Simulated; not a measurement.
**Ge2H7P: vertical spin-state energies, by script**

Which spin state of Ge2H7P lies lowest at this geometry? A script is to give vertical spin-state energies; the system is Ge2H7P. SMILES: [PH2][GeH2][GeH3].

Computed with an electronic-structure code, driven from Python. Level of theory: MP2/def2-TZVP.

## (1) Starting point

Bond lengths: P1–Ge2 2.284 Å, Ge2–Ge3 2.393 Å, P1–H4 1.453 Å, P1–H5 1.453 Å, Ge2–H6 1.550 Å, Ge2–H7 1.550 Å, Ge3–H8 1.550 Å, Ge3–H9 1.550 Å, Ge3–H10 1.550 Å. Angles (14 of 15 angles, heavy atoms first): P1–Ge2–Ge3 109.3°, P1–Ge2–H6 109.4°, P1–Ge2–H7 109.5°, Ge3–Ge2–H6 109.4°, Ge3–Ge2–H7 109.6°, Ge2–P1–H4 93.7°, Ge2–P1–H5 93.7°, Ge2–Ge3–H8 109.5°, Ge2–Ge3–H9 109.3°, Ge2–Ge3–H10 109.3°, H6–Ge2–H7 109.6°, H4–P1–H5 94.3°, H8–Ge3–H9 109.6°, H8–Ge3–H10 109.6°.

The script holds or builds the structure itself.

## (2) The code

ge2h7p_spin.py

```python
# -*- coding: utf-8 -*-
"""Gap between spin states of Ge2H7P at one geometry."""

import dft as az
from ase import Atoms

BASIS_SET = "def2-TZVP"
LEVEL = "mp2"

atoms = Atoms(["P", "Ge", "Ge", "H", "H", "H", "H", "H", "H", "H"], positions=[
    (2.0482, 0.682, 0.4769),
    (0.394, -0.7337, -0.2144),
    (-1.7335, 0.1916, 0.3721),
    (3.0719, 0.025, -0.3171),
    (1.7462, 1.6787, -0.5358),
    (0.4742, -0.9078, -1.7524),
    (0.5688, -2.1108, 0.4749),
    (-2.8597, -0.7627, -0.1007),
    (-1.8989, 1.5717, -0.3138),
    (-1.8112, 0.366, 1.9103),
])
molecule = az.Crystal.molecule_from_ase(atoms)

setup = molecule.calculation()
setup = setup.basis(gaussian=BASIS_SET).correlation(LEVEL)
found = {}
for unpaired in [0, 2, 4]:
    summary = setup.spin("collinear", total=unpaired).run(threads=1, backend="cpu").report
    s = unpaired / 2
    found[unpaired] = summary["free_energy_ev"]
    print(f"2S+1 = {unpaired + 1}: E = {found[unpaired]:.5f} eV, <S^2> = {abs(summary['mean_field']['state']['spin_squared']):.3f} (pure state {s * (s + 1):.2f})")
lowest = min(found, key=found.get)
for unpaired, e in found.items():
    print(f"multiplicity {unpaired + 1}: {23.060548 * (e - found[lowest]):.1f} kcal/mol above the lowest")
```

## (3) The calls as engine input

The engine receives this input (first run):

```yaml
crystal:
  periodic: [false, false, false]
  atoms:
    - { symbol: P, position_ang: [2.0482, 0.682, 0.4769] }
    - { symbol: Ge, position_ang: [0.394, -0.7337, -0.2144] }
    - { symbol: Ge, position_ang: [-1.7335, 0.1916, 0.3721] }
    - { symbol: H, position_ang: [3.0719, 0.025, -0.3171] }
    - { symbol: H, position_ang: [1.7462, 1.6787, -0.5358] }
    - { symbol: H, position_ang: [0.4742, -0.9078, -1.7524] }
    - { symbol: H, position_ang: [0.5688, -2.1108, 0.4749] }
    - { symbol: H, position_ang: [-2.8597, -0.7627, -0.1007] }
    - { symbol: H, position_ang: [-1.8989, 1.5717, -0.3138] }
    - { symbol: H, position_ang: [-1.8112, 0.366, 1.9103] }
basis:
  gaussian:
    orbitals: def2-TZVP
magnetization:
  spin_polarized: true
  initial_magnetization: 0.0
correlation:
  method: mp2
```

## (4) Running it

Run with:

```console
$ python ge2h7p_spin.py
```

Standard output:

```text
2S+1 = 1: E = -122348.43034 eV, <S^2> = 0.000 (pure state 0.00)
2S+1 = 3: E = -122342.73143 eV, <S^2> = 2.017 (pure state 2.00)
2S+1 = 5: E = -122336.42218 eV, <S^2> = 6.031 (pure state 6.00)
multiplicity 1: 0.0 kcal/mol above the lowest
multiplicity 3: 131.4 kcal/mol above the lowest
multiplicity 5: 276.9 kcal/mol above the lowest
```

It took 4.4 min on 1 thread of Arm Neoverse V1, shared host; peak memory 0.7 GiB.

## (5) What changed from run to run

The engine's inputs for the other runs:

Run 2, against run 1:

```diff
@@ -19 +19 @@
-  initial_magnetization: 0.0
+  initial_magnetization: 2.0
```

Run 3, against run 1:

```diff
@@ -19 +19 @@
-  initial_magnetization: 0.0
+  initial_magnetization: 4.0
```

## (6) The runs side by side

From the records of these 3 runs:

| run | 2S+1 | energy from run 1 (eV) | <S²> | iterations in all | CPU time (s) |
| --- | --- | --- | --- | --- | --- |
| 1 | 1 | 0.0000 | 0.00 | 14 | 13 |
| 2 | 3 | 5.6989 | 2.02 | 124 | 93 |
| 3 | 5 | 12.0082 | 6.03 | 163 | 160 |

## (7) What came out

| quantity | value |
| --- | --- |
| runs compared | 3 |
| lowest | run 1 (2S+1 = 1) |
| next above it by | 5.699 eV |

What this shows: In order: multiplicity 1 (+0.00 eV), multiplicity 3 (+5.70 eV) and multiplicity 5 (+12.01 eV), all at the one geometry. The geometry is a force-field or estimated start, not a minimum of this method, and the basis set is short of its limit. All parts are taken at fixed geometry, without zero-point energy.
